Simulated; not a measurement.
# AgOsPt3: one candidate of a structure search, part 2 of 2

Aim: relax a trial structure of AgOsPt3 and see where it ends.

DFT PBE, scalar-relativistic, plane waves, PAW. Earlier steps stand in the parts before.

## 4. Spin check on a coarse mesh

File input.yaml:

```yaml
crystal:
  lattice:
    - [4.7497626397, 0.0, 0.0]
    - [0.0, 4.7497626397, 0.0]
    - [0.0, 0.0, 4.7497626397]
  atoms:
    - { symbol: Ag, position: [0.5, 0.5, 0.5] }
    - { symbol: Os, position: [0.0, 0.0, 0.0], spin: 1.0 }
    - { symbol: Pt, position: [0.5, 0.5, 0.0] }
    - { symbol: Pt, position: [0.0, 0.5, 0.5] }
    - { symbol: Pt, position: [0.5, 0.0, 0.5] }
basis:
  ecutwfc: 420
kpoints:
  mp_grid: { grid: [4, 4, 4] }
hamiltonian:
  xc: pbe
scf:
  occupations: { method: gaussian, width: 0.1 }
  lower_state_search: "off"
output:
  forces: true
  stress: true
  eigenvalues: true
  populations: true
magnetization:
  spin_polarized: true
```

Run with:

```
$ dft run input.yaml --threads 1 --pin off --max-ram 2048MiB --backend cpu --events-out ev --progress --plain --runs-dir out
```

What it wrote, shortened:

```text
[...]
SCF converged after 14 iterations
Magnetization: 3.9304 μB (46.4652 up, 42.5348 down)
Absolute magnetization: 4.0434 μB (∫|ρ↑−ρ↓|, with the PAW one-centre terms)
Spin contamination: 0.1200 ħ² per cell (⟨S²⟩ above its minimum at these occupations)
[...]
        0.000000       3.195274      -0.000000
        0.000000      -0.000000       3.195274
  P = ⅓ Tr σ = 3.1953 GPa (31.953 kbar)
--- Band table (eV; the first three rows and the last of 20) ---
[...]
--- Löwdin populations: 5 sites ---
  site symbol       q [e]    m [muB]
     0     Ag     18.5937     0.0827
     1     Os     15.5796     3.0342
     2     Pt     18.1021     0.2759
     3     Pt     18.1021     0.2759
     4     Pt     18.1021     0.2759
  spilling = 0.005849 (of n_electrons = 89.000000)
```

Wall time 9.6 s (1 thread of Arm Neoverse V1, shared host); peak memory 0.41 GiB.

By site:

| atom | moment in the atom's sphere (μB) | Löwdin electrons |
| --- | --- | --- |
| Ag1 | 0.08 | 18.59 |
| Os2 | 2.87 | 15.58 |
| Pt3 | 0.27 | 18.10 |
| Pt4 | 0.27 | 18.10 |
| Pt5 | 0.27 | 18.10 |

The Löwdin counts miss 0.52 of the 89 electrons, which the atomic orbitals do not span, so they are no charges.

The same cell is solved with trial moments on Os. The largest site moment that stays is 2.87 μB and the cell's total 3.93 μB. The workflow keeps spin only above 0.25 μB on a site, so spin is kept from here on.

## 5. Final relaxation

The end of the coarse run is made exact in the group found at a tolerance of 0.06 Å and reduced to its primitive cell.

File input.yaml:

```yaml
crystal:
  lattice:
    - [4.7497626397, 0.0, 0.0]
    - [0.0, 4.7497626397, 0.0]
    - [0.0, 0.0, 4.7497626397]
  atoms:
    - { symbol: Ag, position: [0.5, 0.5, 0.5] }
    - { symbol: Os, position: [0.0, 0.0, 0.0], spin: 3.16 }
    - { symbol: Pt, position: [0.5, 0.5, 0.0], spin: 0.3 }
    - { symbol: Pt, position: [0.0, 0.5, 0.5], spin: 0.3 }
    - { symbol: Pt, position: [0.5, 0.0, 0.5], spin: 0.3 }
basis:
  ecutwfc: 420
kpoints:
  mp_grid: { grid: [8, 8, 8] }
hamiltonian:
  xc: pbe
scf:
  occupations: { method: gaussian, width: 0.1 }
output:
  forces: true
  stress: true
  eigenvalues: true
  populations: true
  write_density: true
  write_potential: true
  elf: true
  volumetric_format: npy
magnetization:
  spin_polarized: true
relax:
  adjacent_minimum: "off"
  f_tol: 0.01
  max_steps: 80
  cell: { stress_tol: 0.05 }
```

Run with:

```
$ dft run input.yaml --threads 1 --pin off --max-ram 2048MiB --backend cpu --events-out ev --progress --plain --runs-dir out
```

What it wrote:

```text
Warning: RAYON_NUM_THREADS=1 ignored (pool sized by the plan → 1); use --threads N
[... 10 set-up lines as earlier in the session ...]
Crystal: 5 atoms, lattice volume = 107.156 Å³
Basis set: ecut = 420 eV, 2103 PW (Γ), exchange–correlation on 64×64×64 points (8 copies of the dense FFT grid, shifted against one another)
Bands: 56, of which v1, the nominal top of the filled ones, is band 45 counted from 1 (44 counted from 0)
[... 1 set-up line as earlier in the session ...]
Space group: Pm-3m (ITA 221), of the structure as read, at distance tolerance 4.7e-5 Å
Magnetic group: BNS 221.92 (UNI 1594), of the structure as read, at distance tolerance 4.7e-5 Å
k-points: 35 of 512
[... 7 set-up lines as earlier in the session ...]
Initial density: superposition of atomic densities (chi_scale 0.1, normalization cell)
Starting moments: Σ|m| = 4.06 μB on 4 of 5 sites
[... 2 set-up lines as earlier in the session ...]
SCF iter   1: F=—  HF=-56533.633221 eV  |F-HF|=—  |Δ(HF+E_count)|=         —  Δρ=3.03e-2 (↑2.77e-2 ↓3.03e-2)  dr2=3.83e0  dr2_m=2.50e-2  M=3.638 μB ∫|m|=3.693 μB  β_m=0.30  ethr=3.10e-3  ⟨swp⟩=5.7  Hψ=12636  notcnv=0  defer=65
Mixer restart at iter 1: flushing history
preconditioner: auto → Kerker (q_TF=auto, 2.645 Å⁻¹)  [metal: Δε(μ)=0.009 eV  Ē_g=7.214 eV  σ=0.100 eV  W_gap=0.05  n_scr=26 (ndim 8)  ℏωp=25.1 eV  f_vac=0.001  D(μ)=8.10/eV (n_scr^D=80)]
spin=Collinear: Kerker preconditioning applied to the charge; magnetization (m = ρ↑ − ρ↓) channel mixes plain (no charge-response kernel on spin).
SCF iter   2: F=—  HF=-56533.073849 eV  |F-HF|=—  |Δ(HF+E_count)|=   5.59e-1  Δρ=1.83e-2 (↑1.62e-2 ↓1.83e-2)  dr2=1.31e0  dr2_m=1.40e-2  M=3.694 μB ∫|m|=3.753 μB  β_m=0.48  ethr=3.10e-3  ⟨swp⟩=2.0  Hψ=5015  notcnv=0  defer=235
SCF iter   3: F=—  HF=-56532.829017 eV  |F-HF|=—  |Δ(HF+E_count)|=   2.45e-1  Δρ=6.15e-3 (↑5.14e-3 ↓6.15e-3)  dr2=1.01e-1  dr2_m=3.40e-3  M=3.690 μB ∫|m|=3.785 μB  β_m=0.64  ethr=1.47e-3  ⟨swp⟩=2.2  Hψ=6132  notcnv=0  defer=272
SCF iter   4: F=—  HF=-56532.839607 eV  |F-HF|=—  |Δ(HF+E_count)|=         —  Δρ=1.93e-3 (↑1.70e-3 ↓1.93e-3)  dr2=8.37e-3  dr2_m=4.82e-4  M=3.689 μB ∫|m|=3.814 μB  β_m=0.64  ethr=1.13e-4  ⟨swp⟩=2.8  Hψ=7525  notcnv=0  defer=265
Mixer restart at iter 4: flushing history
SCF iter   5: F=—  HF=-56532.843804 eV  |F-HF|=—  |Δ(HF+E_count)|=   4.20e-3  Δρ=1.14e-3 (↑9.12e-4 ↓1.14e-3)  dr2=2.93e-3  dr2_m=1.56e-4  M=3.686 μB ∫|m|=3.816 μB  β_m=0.82  ethr=9.40e-6  ⟨swp⟩=1.4  Hψ=4014  notcnv=0  defer=265
SCF iter   6: F=—  HF=-56532.846066 eV  |F-HF|=—  |Δ(HF+E_count)|=   2.26e-3  Δρ=1.92e-4 (↑1.25e-4 ↓1.92e-4)  dr2=8.59e-5  dr2_m=5.27e-6  M=3.684 μB ∫|m|=3.819 μB  β_m=0.91  ethr=3.29e-6  ⟨swp⟩=2.1  Hψ=5934  notcnv=0  defer=265
SCF iter   7: F=—  HF=-56532.845907 eV  |F-HF|=—  |Δ(HF+E_count)|=   1.60e-4  Δρ=7.13e-5 (↑6.97e-5 ↓7.13e-5)  dr2=1.39e-5  dr2_m=1.07e-6  M=3.681 μB ∫|m|=3.817 μB  β_m=0.89  ethr=9.66e-8  ⟨swp⟩=2.0  Hψ=6835  notcnv=0  defer=265
SCF iter   8: F=—  HF=-56532.845910 eV  |F-HF|=—  |Δ(HF+E_count)|=   2.89e-6  Δρ=3.69e-5 (↑2.43e-5 ↓3.69e-5)  dr2=3.62e-6  dr2_m=2.75e-7  M=3.681 μB ∫|m|=3.816 μB  β_m=0.86  ethr=1.57e-8  ⟨swp⟩=2.0  Hψ=6757  notcnv=0  defer=265
SCF iter   9: F=—  HF=-56532.845912 eV  |F-HF|=—  |Δ(HF+E_count)|=   2.16e-6  Δρ=2.79e-5 (↑1.44e-5 ↓2.79e-5)  dr2=2.18e-6  dr2_m=2.47e-7  M=3.680 μB ∫|m|=3.816 μB  β_m=0.93  ethr=4.07e-9  ⟨swp⟩=2.0  Hψ=6615  notcnv=0  defer=265
SCF iter  10: F=—  HF=-56532.845912 eV  |F-HF|=—  |Δ(HF+E_count)|=   4.54e-7  Δρ=5.88e-6 (↑5.47e-6 ↓5.88e-6)  dr2=1.16e-7  dr2_m=7.77e-9  M=3.680 μB ∫|m|=3.816 μB  β_m=0.96  ethr=2.45e-9  ⟨swp⟩=2.0  Hψ=5392  notcnv=0  defer=265
SCF iter  11: F=—  HF=-56532.845912 eV  |F-HF|=—  |Δ(HF+E_count)|=   6.73e-8  Δρ=1.74e-6 (↑1.50e-6 ↓1.74e-6)  dr2=1.15e-8  dr2_m=3.69e-10  M=3.680 μB ∫|m|=3.816 μB  β_m=0.98  ethr=1.31e-10  ⟨swp⟩=2.0  Hψ=5855  notcnv=0  defer=265
SCF iter  12: F=-56532.845912 eV  HF=-56532.845912 eV  |F-HF|=2.36e-9  |Δ(HF+E_count)|=   1.67e-9  Δρ=9.30e-7 (↑4.91e-7 ↓9.30e-7)  dr2=3.48e-9  dr2_m=1.23e-10  M=3.680 μB ∫|m|=3.816 μB  ethr=1.29e-11  ⟨swp⟩=10.4  Hψ=22377  notcnv=0
SCF 1 converged in 12 iterations: F = -56532.845912 eV  dr2 = 3.48e-9
relax step   1: F+E_penalty+E_count = -56532.84591219 eV  Δ(F+E_penalty+E_count) = +0.000e0 eV  max|allowed force component| = 5.701e-29 eV/Å  Δτ_max = 0.0000 Å  P = +2.900 GPa  Ω = 107.156 Å³  (12 SCF iters, dr2 threshold 1.00e-7 eV, accepted)
[... 18 lines left out ...]
relax step   2: F+E_penalty+E_count = -56532.86903250 eV  Δ(F+E_penalty+E_count) = -2.312e-2 eV  max|allowed force component| = 1.588e-29 eV/Å  Δτ_max = 0.0000 Å  P = -0.704 GPa  Ω = 110.938 Å³  energy of the carried Pulay correction = -1.258e-3 eV  (9 SCF iters, dr2 threshold 5.00e-7 eV, accepted)
[... 14 lines left out ...]
relax step   3: F+E_penalty+E_count = -56532.87105874 eV  Δ(F+E_penalty+E_count) = -2.026e-3 eV  max|allowed force component| = 8.057e-29 eV/Å  Δτ_max = 0.0000 Å  P = -0.042 GPa  Ω = 110.179 Å³  energy of the carried Pulay correction = -1.009e-3 eV  (9 SCF iters, dr2 threshold 5.00e-7 eV, accepted)
[... 17 lines left out ...]
relax step   4: F+E_penalty+E_count = -56532.87199994 eV  Δ(F+E_penalty+E_count) = -9.412e-4 eV  max|allowed force component| = 2.087e-28 eV/Å  Δτ_max = 0.0000 Å  P = -0.049 GPa  Ω = 110.179 Å³  stress off target by 4.93e-2 GPa  SCF on the basis re-selected at this cell (its energy is not comparable with the rows above)  (11 SCF iters)
basis re-selected at this cell: Δ(F+E_penalty+E_count) = -9.412e-4 eV, ΔP = -0.007 GPa vs the last step (what re-selecting the basis moved, of the pressure what is left beyond the Pulay correction that the steps carried, after the strain that the cell walked since its last selection, with what the two solves' SCF thresholds leave and, on support functions, any second-order correction that the steps lacked; it is no measure of the basis error at this ecutwfc). The dense FFT grid was sized anew with the basis: this SCF ran on 36×36×36 points, the steps before it on 32×32×32, so part of this shift can come from that change (see relax.cell in the input reference). This SCF's stress stands 4.93e-2 GPa from its target on what of the cell is left free (relax.cell.stress_tol is 5.00e-2 GPa) and its largest allowed force component is 2.09e-28 eV/Å (relax.f_tol is 1.00e-2 eV/Å): within both
SCF converged after 11 iterations
Magnetization: 3.7798 μB (46.3899 up, 42.6101 down)
Absolute magnetization: 3.9213 μB (∫|ρ↑−ρ↓|, with the PAW one-centre terms)
Spin contamination: 0.1823 ħ² per cell (⟨S²⟩ above its minimum at these occupations)
Per-site moments (μB) at R_I (Å): [(0.03061627896194525, 0.9887647235678682), (2.9477124170147735, 1.3983244820657634), (0.22783587267209293, 0.9887647235678682), (0.22783587267209301, 0.9887647235678682), (0.22783587267209243, 0.9887647235678682)]
Free energy (F): -56532.872000 eV
Harris-Foulkes:  -56532.872000 eV  (|F-HF|=1.46e-11)
Internal energy: -56532.833470 eV  (E = F + TS)
E sigma→0 (E₀):  -56532.852735 eV
Entropy (-TS):   -0.038530 eV (-7.706 meV/atom)
Fermi energy:    13.716343 eV
--- Per-component energies (eV) ---
  E_band       = -1392.201288
  E_kinetic    = 2999.808921
  E_local      = -11225.771552  (includes V_loc(G=0)·N_el)
  E_nonlocal   = 681.848541
  E_hartree    = 4526.813634
  E_xc         = -1227.135695
  E_vxc        = -1413.786871  (∫ρ·V_xc dr)
  E_paw        = -41277.057102  (= ΣΔE_a)
  E_vpaw       = -1487.928399  (= ΣTr[D̂ρ^β])
  E_aug_tail   = 0.000841  (compensation charges beyond the density's cutoff)
  E_ewald      = -11011.341059
  E_smearing   = -0.038530  (= −TS)
  E_closure    = -0.000000  (closes the sum)
  Σ components = -56532.872000   (vs F -56532.872000, Δ=0.00e0)
--- Forces (eV/Å), atoms counted from 1 ---
  atom   1  Ag    -0.00000000    -0.00000000     0.00000000
  atom   2  Os     0.00000000    -0.00000000     0.00000000
  atom   3  Pt    -0.00000000     0.00000000    -0.00000000
  atom   4  Pt     0.00000000    -0.00000000    -0.00000000
  atom   5  Pt     0.00000000    -0.00000000    -0.00000000
  max |Σ_I F_I| component: 2.19e-28 eV/Å
--- Stress (GPa, compression-positive) ---
       -0.049279       0.000000       0.000000
        0.000000      -0.049279       0.000000
        0.000000       0.000000      -0.049279
  P = ⅓ Tr σ = -0.0493 GPa (-0.493 kbar)
--- Band table (eV; the first three rows and the last of 70) ---
  k-point 0 ↑: bands = ["-83.6536", "-83.6515", "-83.6515", "-78.6644", "-73.0497", "-42.2128", "-42.2128", "-42.2128", "-38.1042", "-38.1042", "-38.1042", "-37.8212", "-37.8212", "-37.8212", "-37.8189", "-37.8189", "-37.8189", "-32.5975", "-32.5975", "-32.5975", "6.4015", "6.6071", "6.6071", "7.5250", "7.5250", "7.5250", "9.1405", "10.1457", "10.1457", "10.9875", "10.9875", "10.9875", "12.5936", "12.5936", "12.8005", "12.8005", "12.8005", "12.9446", "12.9446", "12.9446", "13.1410", "13.3241", "13.3241", "13.3241", "14.1740", "14.1740", "14.8219", "14.8219", "14.8219", "16.8344", "18.5787", "18.5787", "20.8803", "20.8803", "20.8803", "21.7873"]
[... 3 lines left out ...]
--- Relaxed structure (3 steps of the walk, 3 accepted, 1 SCFs on fresh bases) ---
  F+E_penalty+E_count = -56532.87199994 eV   max|allowed force component| = 2.087e-28 eV/Å   (the final SCF, on the basis selected at the relaxed cell)
  cell:  # Å, volume = 110.1785 Å³
    - [4.794010780935119, 1.1555579666323415e-33, 4.49383653690355e-34]
    - [1.1555579666323415e-33, 4.794010780935119, 0.0]
    - [5.135813185032629e-34, 0.0, 4.794010780935119]
  atoms:
    - { symbol: Ag, position: [0.49999999999999994, 0.49999999999999994, 0.49999999999999994] }
    - { symbol: Os, position: [-3.041093982873832e-36, -1.4255128044517974e-37, -2.1118708221271445e-38] }
    - { symbol: Pt, position: [0.49999999999999994, 0.49999999999999994, 1.900683739115354e-37] }
    - { symbol: Pt, position: [5.4063893024570775e-36, 0.49999999999999994, 0.49999999999999994] }
    - { symbol: Pt, position: [0.49999999999999994, -3.6957739368017435e-38, 0.49999999999999994] }
--- Löwdin populations: 5 sites ---
  site symbol       q [e]    m [muB]
     0     Ag     18.5946     0.0323
     1     Os     15.5719     3.1098
     2     Pt     18.1063     0.2193
     3     Pt     18.1063     0.2193
     4     Pt     18.1063     0.2193
  spilling = 0.005780 (of n_electrons = 89.000000)
```

It took 2.1 min on 1 thread of Arm Neoverse V1, shared host; peak memory 0.62 GiB.

Step by step:

| step | E - E(step 1) (eV/cell) | largest force component (eV/Å) | pressure (GPa) | volume (Å³) |
| --- | --- | --- | --- | --- |
| 1 | 0.0000 | 0.0000 | 2.90 | 107.16 |
| 2 | -0.0231 | 0.0000 | -0.70 | 110.94 |
| 3 | -0.0251 | 0.0000 | -0.04 | 110.18 |
| 4 | -0.0261 | 0.0000 | -0.05 | 110.18 |

Step 1 is the start. Step 4 repeats the geometry before it on a plane-wave basis chosen anew for that cell, so its energy need not be comparable with the rows above.

|  | before | after | change |
| --- | --- | --- | --- |
| a (Å) | 4.750 | 4.794 | +0.9 % |
| b (Å) | 4.750 | 4.794 | +0.9 % |
| c (Å) | 4.750 | 4.794 | +0.9 % |
| volume (Å³/atom) | 21.43 | 22.04 | +2.8 % |
| shortest distance (Å) | 2.375 | 2.397 | +0.9 % |
| space group (0.01 Å) | Pm-3m | Pm-3m | same |

Forces and stress were held to the start's 48 operations: a distortion of lower symmetry was not tested.

By site:

| atom | moment in the atom's sphere (μB) | Löwdin electrons |
| --- | --- | --- |
| Ag1 | 0.03 | 18.59 |
| Os2 | 2.95 | 15.57 |
| Pt3 | 0.23 | 18.11 |
| Pt4 | 0.23 | 18.11 |
| Pt5 | 0.23 | 18.11 |

The Löwdin counts miss 0.51 of the 89 electrons, which the atomic orbitals do not span, so they are no charges.

Density in a lattice plane of the grid's cell (edges 4.79 and 4.79 Å, at 0.500 of the third edge), which holds Ag and Pt.

Ten even steps from '0' (0.04 e/Å³) to '9' (21.20 e/Å³):
```
000000000234443200000000
000000000123332100000000
000000000001110000000000
000000000000000000000000
000000000000000000000000
000000000000000000000000
110000000001110000000001
332100000123432100000123
543200000246864200000234
554210000258985200001245
543200000246864200000234
332100000123432100000123
110000000001110000000001
000000000000000000000000
000000000000000000000000
000000000000000000000000
000000000001110000000000
000000000123332100000000
000000000234443200000000
000000001245554210000000
```
Columns run along the first of these edges and rows up along the second, over one cell in 24 and 20 even steps from the bottom left corner. Atoms in the plane (fractional): Ag at (0.50, 0.50), Pt at (0.50, 0.00), Pt at (0.00, 0.50).

ELF in the same plane.

Values, 12 rows by 12 columns:
```
0.09 0.10 0.15 0.25 0.45 0.64 0.66 0.64 0.45 0.25 0.15 0.10
0.17 0.15 0.15 0.21 0.29 0.39 0.43 0.39 0.29 0.21 0.15 0.15
0.27 0.25 0.21 0.19 0.22 0.23 0.24 0.23 0.22 0.19 0.21 0.25
0.51 0.45 0.29 0.22 0.20 0.31 0.35 0.31 0.20 0.22 0.29 0.45
0.67 0.64 0.39 0.23 0.31 0.58 0.67 0.58 0.31 0.23 0.39 0.64
0.67 0.66 0.43 0.24 0.35 0.67 0.87 0.67 0.35 0.24 0.43 0.66
0.67 0.64 0.39 0.23 0.31 0.58 0.67 0.58 0.31 0.23 0.39 0.64
0.51 0.45 0.29 0.22 0.20 0.31 0.35 0.31 0.20 0.22 0.29 0.45
0.27 0.25 0.21 0.19 0.22 0.23 0.24 0.23 0.22 0.19 0.21 0.25
0.17 0.15 0.15 0.21 0.29 0.39 0.43 0.39 0.29 0.21 0.15 0.15
0.09 0.10 0.15 0.25 0.45 0.64 0.66 0.64 0.45 0.25 0.15 0.10
0.07 0.09 0.17 0.27 0.51 0.67 0.67 0.67 0.51 0.27 0.17 0.09
```
Columns run along the first of these edges and rows up along the second, over one cell in 12 and 12 even steps from the bottom left corner. Atoms in the plane (fractional): Ag at (0.50, 0.50), Pt at (0.50, 0.00), Pt at (0.00, 0.50).

Both are smooth fields of the valence electrons: close to the nuclei they are not physical.

Spin density (up less down) in a lattice plane of the grid's cell (edges 4.79 and 4.79 Å, at 0.500 of the third edge), which holds Ag and Pt.

Ten even steps from '0' (0.00 e/Å³) to '9' (0.11 e/Å³):
```
000000013786468731000000
000000002454345420000000
000000001233333210000000
000000000011111000000000
000000000000000000000000
221000000000000000000012
653210000001110000001235
986421000001210000012468
965421000112221100012456
742431001223332210013424
965421000112221100012456
986421000001210000012468
653210000001110000001235
221000000000000000000012
000000000000000000000000
000000000011111000000000
000000001233333210000000
000000002454345420000000
000000013786468731000000
000000014898789841000000
```
Columns run along the first of these edges and rows up along the second, over one cell in 24 and 20 even steps from the bottom left corner. Atoms in the plane (fractional): Ag at (0.50, 0.50), Pt at (0.50, 0.00), Pt at (0.00, 0.50).

## 6. Results

The summary covers parts 1 to 2. Changes of volume or cell count from the first structure of part 1.

```
                              quantity                                                                      value
symmetry at the end (tolerance 0.05 Å)                                                space group Pm-3m (No. 221)
                     conventional cell  a = 4.794 Å, b = 4.794 Å, c = 4.794 Å, α = 90.00°, β = 90.00°, γ = 90.00°
                                volume                                                              22.04 Å³/atom
              energy over the elements                                                              +2.26 eV/atom
                       gap on the mesh                                                               none (metal)
                          total moment                                                               3.78 μB/cell
```

The space group Pm-3m (No. 221) is kept, and the volume per atom grows by 25.9 % from the first guess. The formation energy is positive, so the separate elements lie lower. No finished test with a distortion of lower symmetry is shown, so the end may be a saddle point. Spin-orbit coupling is left out for Os, Pt. Other magnetic orders were not searched.
